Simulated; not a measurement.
# W4CS8O: the cost of one run

Computed with an electronic-structure code (DFT PBE+D3(BJ), scalar-relativistic, plane waves, PAW, unless a step's input says otherwise).

9 further runs of the same task are left out: 1 that didn't finish, 8 set aside as unsound or not needed.

### Step 1. The structure to begin with

Symmetry: P-6m2, No. 187, hexagonal system. The conventional cell has a = 3.439 Å, b = 3.439 Å, c = 32.000 Å, α = 90.00°, β = 90.00°, γ = 120.00°. W (site symmetry -6m2) has 6 S at 2.56 Å as nearest neighbours. Around S (site symmetry 3m) lie 3 W at 2.56 Å.

Coordinates:

```cif
data_structure
_symmetry_space_group_name_H-M 'P 1'
_symmetry_Int_Tables_number 1
_cell_length_a 3.4386
_cell_length_b 3.4386
_cell_length_c 32.0000
_cell_angle_alpha 90.000
_cell_angle_beta 90.000
_cell_angle_gamma 120.000
_cell_volume 327.68
loop_
_atom_site_label
_atom_site_type_symbol
_atom_site_fract_x
_atom_site_fract_y
_atom_site_fract_z
_atom_site_occupancy
W1 W 0.00000 0.00000 0.50000 1
S1 S 0.33333 0.66667 0.55044 1
S2 S 0.33333 0.66667 0.44956 1
```

### Step 7. The grid

Atoms count from 1 in the order of the input.

CO lies flat over one site of a rigid substrate while its bond length and height are varied.

First coordinate, distance C13-O14: 8 values from 1.040 to 3.040 Å. Second coordinate, height of the CO axis above the plane of S5: 8 values from 0.80 to 3.60 Å.

Nothing else is relaxed. Points are written as (first, second).

(The set-up runs are not shown.)

### Step 8. Grid point (1.309 Å, 3.00 Å)

input.yaml

```yaml
crystal:
  lattice:
    - [6.3189654414, 1.0e-10, 0.0]
    - [-3.1594827207, 5.4723845979, 0.0]
    - [0.0, 0.0, 21.1517812583]
  atoms:
    - { symbol: W, position: [0.0, 0.0, 0.2636132892] }
    - { symbol: W, position: [0.0, 0.5, 0.2636132892] }
    - { symbol: W, position: [0.5, 0.0, 0.2636132892] }
    - { symbol: W, position: [0.5, 0.5, 0.2636132892] }
    - { symbol: S, position: [0.1666666667, 0.3333333333, 0.3381172097] }
    - { symbol: S, position: [0.1666666667, 0.8333333333, 0.3381172097] }
    - { symbol: S, position: [0.6666666667, 0.3333333333, 0.3381172097] }
    - { symbol: S, position: [0.6666666667, 0.8333333333, 0.3381172097] }
    - { symbol: S, position: [0.1666666667, 0.3333333333, 0.1891093687] }
    - { symbol: S, position: [0.1666666667, 0.8333333333, 0.1891093687] }
    - { symbol: S, position: [0.6666666667, 0.3333333333, 0.1891093687] }
    - { symbol: S, position: [0.6666666667, 0.8333333333, 0.1891093687] }
    - { symbol: C, position: [0.6068664106, 0.8931335894, 0.4799492362] }
    - { symbol: O, position: [0.7264669227, 0.7735330773, 0.4799492362] }
basis:
  ecutwfc: 420
kpoints:
  mp_grid: { grid: [6, 6, 1] }
hamiltonian:
  xc: pbe
  dispersion: d3bj
scf:
  occupations: { method: gaussian, width: 0.05 }
output:
  forces: true
  eigenvalues: true
efield:
  axis: 3
  dipole_correction: true
  ramp_width: 0.04
```

On the command line:

```bash
dft run input.yaml --threads 2 --pin off --max-ram 6144MiB --backend cpu --events-out ev --progress --plain --runs-dir out
```

Q: Estimate wall time and peak memory on 2 threads of Intel Xeon Platinum 8259CL at 2.50GHz (Skylake/Cascade Lake), shared host.

About 33 s, with a peak of 1.3 GiB.
